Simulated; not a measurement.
# B2As: a trial structure relaxed, part 2 of 3

Where does B2As go from the start given, ThAs2 type (P4/nmm, No. 129)?

DFT PBE, scalar-relativistic, plane waves, PAW. The steps go on from the part before.

## Step 3: A loose first relaxation

input.yaml

```yaml
crystal:
  lattice:
    - [3.1681971818, 0.0, 0.0]
    - [0.0, 3.1681971818, 0.0]
    - [0.0, 0.0, 6.6488719613]
  atoms:
    - { symbol: B, position: [0.0, 0.0, 0.0] }
    - { symbol: B, position: [0.5, 0.5, 0.0] }
    - { symbol: B, position: [0.5, 0.0, 0.64] }
    - { symbol: B, position: [0.0, 0.5, 0.36] }
    - { symbol: As, position: [0.5, 0.0, 0.28] }
    - { symbol: As, position: [0.0, 0.5, 0.72] }
basis:
  ecutwfc: 420
kpoints:
  mp_grid: { grid: [6, 6, 4] }
hamiltonian:
  xc: pbe
scf:
  occupations: { method: gaussian, width: 0.1 }
  lower_state_search: "off"
output:
  forces: true
  stress: true
  eigenvalues: true
relax:
  adjacent_minimum: "off"
  f_tol: 0.04
  max_steps: 70
  cell: { stress_tol: 0.4 }
```

On the command line:

```sh
$ dft run input.yaml --threads 1 --pin off --max-ram 2560MiB --backend cpu --events-out ev --progress --plain --runs-dir out
```

The program printed:

```text
Warning: RAYON_NUM_THREADS=1 ignored (pool sized by the plan → 1); use --threads N
Engine: dft, aarch64-unknown-linux-gnu
Pseudopotentials: kind: paw
Pseudopotential: B, paw, valence charge 3, recommended cutoff 420 eV (normal), B.paw
Pseudopotential: As, paw, valence charge 15, recommended cutoff 420 eV (normal), As.paw
Functional definition: PBE
  parameter kappa = 0.804
  parameter beta = 0.06672455060314922
  exchange = pbe_x(kappa = kappa, mu = beta*pi^2/3)
  correlation = pbe_c(beta = beta)
Crystal: 6 atoms, lattice volume = 66.738 Å³
Basis set: ecut = 420 eV, 1295 PW (Γ), exchange–correlation on 48×48×90 points (8 copies of the dense FFT grid, shifted against one another)
Bands: 27, of which v1, the nominal top of the filled ones, is band 21 counted from 1 (20 counted from 0)
Symmetry: 16 space group operations
Space group: P4/nmm (ITA 129), of the structure as read, at distance tolerance 4.1e-5 Å
k-points: 30 of 144
Non-local potential: B, projectors of the file, l = 0: 2, l = 1: 2, l = 2: 1
Non-local potential: As, projectors of the file, l = 0: 2, l = 1: 2, l = 2: 3, l = 3: 1
PAW form: soft (Blöchl's): semilocal exchange-correlation on the pseudo side does not see the compensation charge
PAW one-centre angular grid: B, 110 points (default); XC on 64 Gauss nodes
PAW one-centre angular grid: As, 590 points (default); XC on 64 Gauss nodes
Initial density: superposition of atomic densities (neutral atoms: chi_scale 0, normalization atom), corrected by the library's trained network
Initial wavefunctions: pseudopotential atomic-orbital guess
Functional: x = pbe(κ = 0.804, μ = 0.2195149727645171), c = pbe(β = 0.06672455060314922)
SCF iter   1: F=—  HF=-10326.332086 eV  |F-HF|=—  |Δ(HF+E_count)|=         —  Δρ=5.03e-3  dr2=2.18e-2  ethr=1.77e-3  ⟨swp⟩=5.1  Hψ=3226  notcnv=0  defer=2
preconditioner: auto → Kerker (q_TF=auto, 2.526 Å⁻¹)  [metal: Δε(μ)=0.035 eV  Ē_g=8.665 eV  σ=0.100 eV  W_gap=0.19  n_scr=16 (ndim 8)  ℏωp=21.3 eV  f_vac=0.000  D(μ)=2.99/eV (n_scr^D=30)]
SCF iter   2: F=—  HF=-10326.328505 eV  |F-HF|=—  |Δ(HF+E_count)|=   3.58e-3  Δρ=2.70e-3  dr2=4.99e-3  ethr=5.18e-5  ⟨swp⟩=1.1  Hψ=1052  notcnv=0  defer=3
SCF iter   3: F=—  HF=-10326.327817 eV  |F-HF|=—  |Δ(HF+E_count)|=   6.88e-4  Δρ=7.65e-4  dr2=4.56e-4  ethr=1.19e-5  ⟨swp⟩=2.8  Hψ=1439  notcnv=0  defer=3
SCF iter   4: F=—  HF=-10326.327674 eV  |F-HF|=—  |Δ(HF+E_count)|=   1.44e-4  Δρ=2.86e-4  dr2=5.50e-5  ethr=1.09e-6  ⟨swp⟩=2.0  Hψ=1390  notcnv=0  defer=3
SCF iter   5: F=—  HF=-10326.327660 eV  |F-HF|=—  |Δ(HF+E_count)|=   1.35e-5  Δρ=6.73e-5  dr2=2.31e-6  ethr=1.31e-7  ⟨swp⟩=2.4  Hψ=1423  notcnv=0  defer=3
SCF iter   6: F=-10326.327661 eV  HF=-10326.327661 eV  |F-HF|=2.00e-8  |Δ(HF+E_count)|=   5.05e-7  Δρ=1.33e-5  dr2=9.31e-8  ethr=2.38e-10  ⟨swp⟩=5.5  Hψ=3202  notcnv=0
SCF 1 converged in 6 iterations: F = -10326.327661 eV  dr2 = 9.31e-8
relax step   1: F+E_penalty+E_count = -10326.32766071 eV  Δ(F+E_penalty+E_count) = +0.000e0 eV  max|allowed force component| = 1.182e0 eV/Å  Δτ_max = 0.0000 Å  P = -3.130 GPa  Ω = 66.738 Å³  (6 SCF iters, dr2 threshold 1.00e-7 eV, accepted)
[... from here on, the SCF cycles and remarks between the steps are left out ...]
relax step   2: F+E_penalty+E_count = -10326.94547132 eV  Δ(F+E_penalty+E_count) = -6.178e-1 eV  max|allowed force component| = 7.557e-1 eV/Å  Δτ_max = 0.0774 Å  P = -1.004 GPa  Ω = 65.725 Å³  energy of the carried Pulay correction = +8.455e-4 eV  (6 SCF iters, dr2 threshold 6.00e-7 eV, accepted)
relax step   3: F+E_penalty+E_count = -10327.23579098 eV  Δ(F+E_penalty+E_count) = -2.903e-1 eV  max|allowed force component| = 3.731e-1 eV/Å  Δτ_max = 0.0898 Å  P = +2.687 GPa  Ω = 65.417 Å³  energy of the carried Pulay correction = +1.105e-3 eV  (7 SCF iters, dr2 threshold 6.00e-7 eV, accepted)
relax step   4: F+E_penalty+E_count = -10327.35890539 eV  Δ(F+E_penalty+E_count) = -1.231e-1 eV  max|allowed force component| = 2.205e-1 eV/Å  Δτ_max = 0.1071 Å  P = -0.423 GPa  Ω = 69.150 Å³  energy of the carried Pulay correction = -1.963e-3 eV  (7 SCF iters, dr2 threshold 6.00e-7 eV, accepted)
relax step   5: F+E_penalty+E_count = -10327.41770545 eV  Δ(F+E_penalty+E_count) = -5.880e-2 eV  max|allowed force component| = 5.351e-1 eV/Å  Δτ_max = 0.0662 Å  P = +1.519 GPa  Ω = 70.232 Å³  energy of the carried Pulay correction = -2.821e-3 eV  (7 SCF iters, dr2 threshold 6.00e-7 eV, accepted)
relax step   6: F+E_penalty+E_count = -10327.43066145 eV  Δ(F+E_penalty+E_count) = -1.296e-2 eV  max|allowed force component| = 2.630e-1 eV/Å  Δτ_max = 0.0442 Å  P = -1.692 GPa  Ω = 71.024 Å³  energy of the carried Pulay correction = -3.440e-3 eV  (6 SCF iters, dr2 threshold 6.00e-7 eV, accepted)
relax step   7: F+E_penalty+E_count = -10327.45136326 eV  Δ(F+E_penalty+E_count) = -2.070e-2 eV  max|allowed force component| = 1.954e-1 eV/Å  Δτ_max = 0.0128 Å  P = -0.023 GPa  Ω = 69.866 Å³  energy of the carried Pulay correction = -2.532e-3 eV  (6 SCF iters, dr2 threshold 6.00e-7 eV, accepted)
relax step   8: F+E_penalty+E_count = -10327.46247192 eV  Δ(F+E_penalty+E_count) = -1.111e-2 eV  max|allowed force component| = 2.010e-1 eV/Å  Δτ_max = 0.0351 Å  P = +0.596 GPa  Ω = 69.167 Å³  energy of the carried Pulay correction = -1.977e-3 eV  (6 SCF iters, dr2 threshold 6.00e-7 eV, accepted)
relax step   9: F+E_penalty+E_count = -10327.47316444 eV  Δ(F+E_penalty+E_count) = -1.069e-2 eV  max|allowed force component| = 6.084e-2 eV/Å  Δτ_max = 0.0330 Å  P = -0.452 GPa  Ω = 68.996 Å³  energy of the carried Pulay correction = -1.839e-3 eV  (6 SCF iters, dr2 threshold 6.00e-7 eV, accepted)
relax step  10: F+E_penalty+E_count = -10327.50502991 eV  Δ(F+E_penalty+E_count) = -3.187e-2 eV  max|allowed force component| = 3.066e-2 eV/Å  Δτ_max = 0.1233 Å  P = -2.321 GPa  Ω = 67.624 Å³  energy of the carried Pulay correction = -7.294e-4 eV  (7 SCF iters, dr2 threshold 6.00e-7 eV, accepted)
relax step  11: F+E_penalty+E_count = -10327.71574839 eV  Δ(F+E_penalty+E_count) = -2.107e-1 eV  max|allowed force component| = 1.016e0 eV/Å  Δτ_max = 0.1930 Å  P = +1.209 GPa  Ω = 63.215 Å³  energy of the carried Pulay correction = +2.998e-3 eV  (8 SCF iters, dr2 threshold 6.00e-7 eV, accepted)
relax step  12: F+E_penalty+E_count = -10328.25787203 eV  Δ(F+E_penalty+E_count) = -5.421e-1 eV  max|allowed force component| = 7.201e-1 eV/Å  Δτ_max = 0.1918 Å  P = +9.992 GPa  Ω = 59.711 Å³  energy of the carried Pulay correction = +6.145e-3 eV  (8 SCF iters, dr2 threshold 6.00e-7 eV, accepted)
relax step  13: F+E_penalty+E_count = -10328.40194085 eV  Δ(F+E_penalty+E_count) = -1.441e-1 eV  max|allowed force component| = 7.494e-1 eV/Å  Δτ_max = 0.1956 Å  P = +12.713 GPa  Ω = 60.366 Å³  energy of the carried Pulay correction = +5.544e-3 eV  (8 SCF iters, dr2 threshold 6.00e-7 eV, accepted)
relax step  14: F+E_penalty+E_count = -10328.68173123 eV  Δ(F+E_penalty+E_count) = -2.798e-1 eV  max|allowed force component| = 4.065e-1 eV/Å  Δτ_max = 0.0783 Å  P = -3.544 GPa  Ω = 65.904 Å³  energy of the carried Pulay correction = +6.950e-4 eV  (7 SCF iters, dr2 threshold 6.00e-7 eV, accepted)
relax step  15: F+E_penalty+E_count = -10328.93775243 eV  Δ(F+E_penalty+E_count) = -2.560e-1 eV  max|allowed force component| = 8.351e-1 eV/Å  Δτ_max = 0.0431 Å  P = -2.809 GPa  Ω = 65.098 Å³  energy of the carried Pulay correction = +1.375e-3 eV  (7 SCF iters, dr2 threshold 6.00e-7 eV, accepted)
relax step  16: F+E_penalty+E_count = -10329.02082090 eV  Δ(F+E_penalty+E_count) = -8.307e-2 eV  max|allowed force component| = 1.759e0 eV/Å  Δτ_max = 0.1569 Å  P = +2.496 GPa  Ω = 64.688 Å³  energy of the carried Pulay correction = +1.725e-3 eV  (8 SCF iters, dr2 threshold 6.00e-7 eV, accepted)
relax step  17: F+E_penalty+E_count = -10329.28919091 eV  Δ(F+E_penalty+E_count) = -2.684e-1 eV  max|allowed force component| = 1.043e0 eV/Å  Δτ_max = 0.0358 Å  P = +0.489 GPa  Ω = 65.202 Å³  energy of the carried Pulay correction = +1.287e-3 eV  (7 SCF iters, dr2 threshold 6.00e-7 eV, accepted)
relax step  18: F+E_penalty+E_count = -10329.33948021 eV  Δ(F+E_penalty+E_count) = -5.029e-2 eV  max|allowed force component| = 5.013e-1 eV/Å  Δτ_max = 0.0649 Å  P = +0.570 GPa  Ω = 64.417 Å³  energy of the carried Pulay correction = +1.957e-3 eV  (9 SCF iters, dr2 threshold 6.00e-7 eV, accepted)
relax step  19: F+E_penalty+E_count = -10329.35934467 eV  Δ(F+E_penalty+E_count) = -1.986e-2 eV  max|allowed force component| = 1.201e-1 eV/Å  Δτ_max = 0.0379 Å  P = +0.140 GPa  Ω = 64.830 Å³  energy of the carried Pulay correction = +1.603e-3 eV  (6 SCF iters, dr2 threshold 6.00e-7 eV, accepted)
relax step  20: F+E_penalty+E_count = -10329.36659319 eV  Δ(F+E_penalty+E_count) = -7.249e-3 eV  max|allowed force component| = 5.863e-2 eV/Å  Δτ_max = 0.0082 Å  P = +0.173 GPa  Ω = 64.753 Å³  energy of the carried Pulay correction = +1.669e-3 eV  (6 SCF iters, dr2 threshold 6.00e-7 eV, accepted)
relax step  21: F+E_penalty+E_count = -10329.36715136 eV  Δ(F+E_penalty+E_count) = -5.582e-4 eV  max|allowed force component| = 1.357e-2 eV/Å  Δτ_max = 0.0042 Å  P = -0.062 GPa  Ω = 64.847 Å³  energy of the carried Pulay correction = +1.589e-3 eV  (6 SCF iters, dr2 threshold 6.00e-7 eV, accepted)
relax step  22: F+E_penalty+E_count = -10329.69168336 eV  Δ(F+E_penalty+E_count) = -3.245e-1 eV  max|allowed force component| = 4.776e-2 eV/Å  Δτ_max = 0.0000 Å  P = +3.844 GPa  Ω = 64.847 Å³  stress off target by 1.10e1 GPa  SCF on the basis re-selected at this cell (its energy is not comparable with the rows above)  (6 SCF iters)
relax step  23: F+E_penalty+E_count = -10329.75861790 eV  Δ(F+E_penalty+E_count) = -6.693e-2 eV  max|allowed force component| = 3.070e-2 eV/Å  Δτ_max = 0.0078 Å  P = +1.279 GPa  Ω = 66.387 Å³  energy of the carried Pulay correction = -1.296e-3 eV  (7 SCF iters, dr2 threshold 6.00e-7 eV, accepted)
relax step  24: F+E_penalty+E_count = -10329.78575138 eV  Δ(F+E_penalty+E_count) = -2.713e-2 eV  max|allowed force component| = 8.132e-2 eV/Å  Δτ_max = 0.0082 Å  P = -0.528 GPa  Ω = 67.774 Å³  energy of the carried Pulay correction = -2.454e-3 eV  (8 SCF iters, dr2 threshold 6.00e-7 eV, accepted)
relax step  25: F+E_penalty+E_count = -10329.80850102 eV  Δ(F+E_penalty+E_count) = -2.275e-2 eV  max|allowed force component| = 2.035e-1 eV/Å  Δτ_max = 0.0108 Å  P = -0.639 GPa  Ω = 68.096 Å³  energy of the carried Pulay correction = -2.749e-3 eV  (6 SCF iters, dr2 threshold 6.00e-7 eV, accepted)
relax step  26: F+E_penalty+E_count = -10329.90428459 eV  Δ(F+E_penalty+E_count) = -9.578e-2 eV  max|allowed force component| = 4.164e-1 eV/Å  Δτ_max = 0.0246 Å  P = -1.023 GPa  Ω = 68.979 Å³  energy of the carried Pulay correction = -3.529e-3 eV  (8 SCF iters, dr2 threshold 6.00e-7 eV, accepted)
relax step  27: F+E_penalty+E_count = -10330.02620381 eV  Δ(F+E_penalty+E_count) = -1.219e-1 eV  max|allowed force component| = 7.021e-1 eV/Å  Δτ_max = 0.0374 Å  P = -1.038 GPa  Ω = 69.792 Å³  energy of the carried Pulay correction = -4.257e-3 eV  (7 SCF iters, dr2 threshold 6.00e-7 eV, accepted)
relax step  28: F+E_penalty+E_count = -10330.15238241 eV  Δ(F+E_penalty+E_count) = -1.262e-1 eV  max|allowed force component| = 5.629e-1 eV/Å  Δτ_max = 0.0506 Å  P = -0.234 GPa  Ω = 70.778 Å³  energy of the carried Pulay correction = -5.106e-3 eV  (7 SCF iters, dr2 threshold 6.00e-7 eV, accepted)
relax step  29: F+E_penalty+E_count = -10330.23075333 eV  Δ(F+E_penalty+E_count) = -7.837e-2 eV  max|allowed force component| = 4.144e-1 eV/Å  Δτ_max = 0.1123 Å  P = +2.248 GPa  Ω = 72.391 Å³  energy of the carried Pulay correction = -6.397e-3 eV  (8 SCF iters, dr2 threshold 6.00e-7 eV, accepted)
relax step  30: F+E_penalty+E_count = -10330.26447146 eV  Δ(F+E_penalty+E_count) = -3.372e-2 eV  max|allowed force component| = 2.369e-1 eV/Å  Δτ_max = 0.0166 Å  P = +1.463 GPa  Ω = 73.697 Å³  energy of the carried Pulay correction = -7.440e-3 eV  (8 SCF iters, dr2 threshold 6.00e-7 eV, accepted)
relax step  31: F+E_penalty+E_count = -10330.27060952 eV  Δ(F+E_penalty+E_count) = -6.138e-3 eV  max|allowed force component| = 3.451e-2 eV/Å  Δτ_max = 0.0069 Å  P = -0.045 GPa  Ω = 74.306 Å³  energy of the carried Pulay correction = -7.864e-3 eV  (6 SCF iters, dr2 threshold 6.00e-7 eV, accepted)
relax step  32: F+E_penalty+E_count = -10330.34975742 eV  Δ(F+E_penalty+E_count) = -7.915e-2 eV  max|allowed force component| = 6.809e-3 eV/Å  Δτ_max = 0.0000 Å  P = +0.984 GPa  Ω = 74.306 Å³  stress off target by 2.61e0 GPa  SCF on the basis re-selected at this cell (its energy is not comparable with the rows above)  (7 SCF iters)
relax step  33: F+E_penalty+E_count = -10330.36637600 eV  Δ(F+E_penalty+E_count) = -1.662e-2 eV  max|allowed force component| = 3.128e-2 eV/Å  Δτ_max = 0.0221 Å  P = +0.458 GPa  Ω = 75.738 Å³  energy of the carried Pulay correction = -1.174e-3 eV  (6 SCF iters, dr2 threshold 6.00e-7 eV, accepted)
relax step  34: F+E_penalty+E_count = -10330.37666563 eV  Δ(F+E_penalty+E_count) = -1.029e-2 eV  max|allowed force component| = 4.237e-2 eV/Å  Δτ_max = 0.0393 Å  P = +0.248 GPa  Ω = 77.827 Å³  energy of the carried Pulay correction = -3.225e-3 eV  (10 SCF iters, dr2 threshold 6.00e-7 eV, accepted)
relax step  35: F+E_penalty+E_count = -10330.37729202 eV  Δ(F+E_penalty+E_count) = -6.264e-4 eV  max|allowed force component| = 4.491e-3 eV/Å  Δτ_max = 0.0131 Å  P = -0.011 GPa  Ω = 78.775 Å³  energy of the carried Pulay correction = -4.305e-3 eV  (6 SCF iters, dr2 threshold 6.00e-7 eV, accepted)
relax step  36: F+E_penalty+E_count = -10330.38267287 eV  Δ(F+E_penalty+E_count) = -5.381e-3 eV  max|allowed force component| = 5.714e-3 eV/Å  Δτ_max = 0.0000 Å  P = -0.005 GPa  Ω = 78.775 Å³  stress off target by 1.49e-1 GPa  SCF on the basis re-selected at this cell (its energy is not comparable with the rows above)  (4 SCF iters)
basis re-selected at this cell: Δ(F+E_penalty+E_count) = -5.381e-3 eV, ΔP = +0.006 GPa vs the last step (what re-selecting the basis moved, of the pressure what is left beyond the Pulay correction that the steps carried, after the strain that the cell walked since its last selection, with what the two solves' SCF thresholds leave and, on support functions, any second-order correction that the steps lacked; it is no measure of the basis error at this ecutwfc). The dense FFT grid was sized anew with the basis: this SCF ran on 18×18×81 points, the steps before it on 18×18×80, so part of this shift can come from that change (see relax.cell in the input reference). This SCF's stress stands 1.49e-1 GPa from its target on what of the cell is left free (relax.cell.stress_tol is 4.00e-1 GPa) and its largest allowed force component is 5.71e-3 eV/Å (relax.f_tol is 4.00e-2 eV/Å): within both
SCF converged after 4 iterations
Free energy (F): -10330.382673 eV
Harris-Foulkes:  -10330.382673 eV  (|F-HF|=9.99e-10)
Internal energy: -10330.364368 eV  (E = F + TS)
E sigma→0 (E₀):  -10330.373521 eV
Entropy (-TS):   -0.018305 eV (-3.051 meV/atom)
Fermi energy:    8.969938 eV
--- Per-component energies (eV) ---
  E_band       = -477.027270
  E_kinetic    = 385.236821
  E_local      = -5327.230868  (includes V_loc(G=0)·N_el)
  E_nonlocal   = -1290.510222
  E_hartree    = 2803.531766
  E_xc         = -282.799932
  E_vxc        = -305.666236  (∫ρ·V_xc dr)
  E_paw        = -3984.110354  (= ΣΔE_a)
  E_vpaw       = 454.082380  (= ΣTr[D̂ρ^β])
  E_aug_tail   = 0.000009  (compensation charges beyond the density's cutoff)
  E_ewald      = -2634.481589
  E_smearing   = -0.018305  (= −TS)
  E_closure    = -0.000000  (closes the sum)
  Σ components = -10330.382673   (vs F -10330.382673, Δ=0.00e0)
--- Forces (eV/Å), atoms counted from 1 ---
  atom   1  B      0.00000000    -0.00000000    -0.00000000
  atom   2  B      0.00000000     0.00000000     0.00000000
  atom   3  B      0.00000000    -0.00000000    -0.00346917
  atom   4  B      0.00000000     0.00000000     0.00346917
  atom   5  As     0.00000000     0.00000000     0.00571371
  atom   6  As     0.00000000     0.00000000    -0.00571371
  max |Σ_I F_I| component: 3.47e-18 eV/Å
--- Stress (GPa, compression-positive) ---
       -0.082267       0.000000       0.000000
        0.000000      -0.082267      -0.000000
        0.000000      -0.000000       0.149098
  P = ⅓ Tr σ = -0.0051 GPa (-0.051 kbar)
--- Band table (eV; the first three rows and the last of 30) ---
  k-point 0: bands = ["-27.1223", "-27.1223", "-26.9437", "-26.9437", "-26.9260", "-26.9259", "-26.8712", "-26.8712", "-26.8712", "-26.8712", "-6.5819", "-5.9792", "-3.9406", "-3.0262", "1.8476", "4.6907", "5.2130", "9.3199", "9.3199", "10.1403", "10.1403", "11.1751", "13.3547", "15.0939", "15.0939", "15.7710", "15.7710"]
[... 3 lines left out ...]
--- Relaxed structure (33 steps of the walk, 33 accepted, 3 SCFs on fresh bases) ---
  F+E_penalty+E_count = -10330.38267287 eV   max|allowed force component| = 5.714e-3 eV/Å   (the final SCF, on the basis selected at the relaxed cell)
  cell:  # Å, volume = 78.7754 Å³
    - [2.558890235600862, 1.4055612433235955e-33, 0.0]
    - [8.931660074631544e-35, 2.5588902356008623, 0.0]
    - [0.0, 0.0, 12.030596498069869]
  atoms:
    - { symbol: B, position: [-2.3217536749169114e-34, -7.408715383012791e-35, -4.022284342913832e-19] }
    - { symbol: B, position: [0.5, 0.49999999999999994, -4.022284342913832e-19] }
    - { symbol: B, position: [0.5, 1.7571953152017502e-35, 0.4707949760934071] }
    - { symbol: B, position: [2.1970877910681377e-34, 0.49999999999999994, 0.5292050239065927] }
    - { symbol: As, position: [0.5, -2.0421459068560928e-35, 0.2976756987223166] }
    - { symbol: As, position: [-5.883042423530191e-35, 0.49999999999999994, 0.7023243012776834] }
```

It took 2.4 min on 1 thread of Arm Neoverse V2, shared host; peak memory 0.36 GiB.

Step by step:

| step | E - E(step 1) (eV/cell) | largest force component (eV/Å) | pressure (GPa) | volume (Å³) |
| --- | --- | --- | --- | --- |
| 1 | 0.0000 | 1.1816 | -3.13 | 66.74 |
| 2 | -0.6178 | 0.7557 | -1.00 | 65.73 |
| 3 | -0.9081 | 0.3731 | 2.69 | 65.42 |
| 4 | -1.0312 | 0.2205 | -0.42 | 69.15 |
| 5 | -1.0900 | 0.5351 | 1.52 | 70.23 |
| 6 | -1.1030 | 0.2630 | -1.69 | 71.02 |
| 7 | -1.1237 | 0.1954 | -0.02 | 69.87 |
| 8 | -1.1348 | 0.2010 | 0.60 | 69.17 |
| 9 | -1.1455 | 0.0608 | -0.45 | 69.00 |
| 10 | -1.1774 | 0.0307 | -2.32 | 67.62 |
| 11 | -1.3881 | 1.0156 | 1.21 | 63.21 |
| 12 | -1.9302 | 0.7201 | 9.99 | 59.71 |
| 13 | -2.0743 | 0.7494 | 12.71 | 60.37 |
| 14 | -2.3541 | 0.4065 | -3.54 | 65.90 |
| 15 | -2.6101 | 0.8351 | -2.81 | 65.10 |
| 16 | -2.6932 | 1.7593 | 2.50 | 64.69 |
| 17 | -2.9615 | 1.0428 | 0.49 | 65.20 |
| 18 | -3.0118 | 0.5013 | 0.57 | 64.42 |
| 19 | -3.0317 | 0.1201 | 0.14 | 64.83 |
| 20 | -3.0389 | 0.0586 | 0.17 | 64.75 |
| 21 | -3.0395 | 0.0136 | -0.06 | 64.85 |
| 22 | -3.3640 | 0.0478 | 3.84 | 64.85 |
| 23 | -3.4310 | 0.0307 | 1.28 | 66.39 |
| 24 | -3.4581 | 0.0813 | -0.53 | 67.77 |
| 25 | -3.4808 | 0.2035 | -0.64 | 68.10 |
| 26 | -3.5766 | 0.4164 | -1.02 | 68.98 |
| 27 | -3.6985 | 0.7021 | -1.04 | 69.79 |
| 28 | -3.8247 | 0.5629 | -0.23 | 70.78 |
| 29 | -3.9031 | 0.4144 | 2.25 | 72.39 |
| 30 | -3.9368 | 0.2369 | 1.46 | 73.70 |
| 31 | -3.9429 | 0.0345 | -0.05 | 74.31 |
| 32 | -4.0221 | 0.0068 | 0.98 | 74.31 |
| 33 | -4.0387 | 0.0313 | 0.46 | 75.74 |
| 34 | -4.0490 | 0.0424 | 0.25 | 77.83 |
| 35 | -4.0496 | 0.0045 | -0.01 | 78.78 |
| 36 | -4.0550 | 0.0057 | -0.01 | 78.78 |

Step 1 is the start. Steps 22, 32, 36 each repeat the geometry before them on a plane-wave basis chosen anew, so the energy can jump there without any move.

|  | before | after | change |
| --- | --- | --- | --- |
| a (Å) | 3.168 | 2.559 | -19.2 % |
| b (Å) | 3.168 | 2.559 | -19.2 % |
| c (Å) | 6.649 | 12.031 | +80.9 % |
| volume (Å³/atom) | 11.12 | 13.13 | +18.0 % |
| shortest distance (Å) | 2.240 | 1.809 | -19.2 % |
| space group (0.01 Å) | P4/nmm | P4/nmm | same |

The end holds layers, chains or molecules that no bond joins, and this functional has no dispersion term, so the space between them comes out too large.

Forces and stress were held to the start's 16 operations: a distortion of lower symmetry was not tested.

(Part 2 of 3 ends here.)
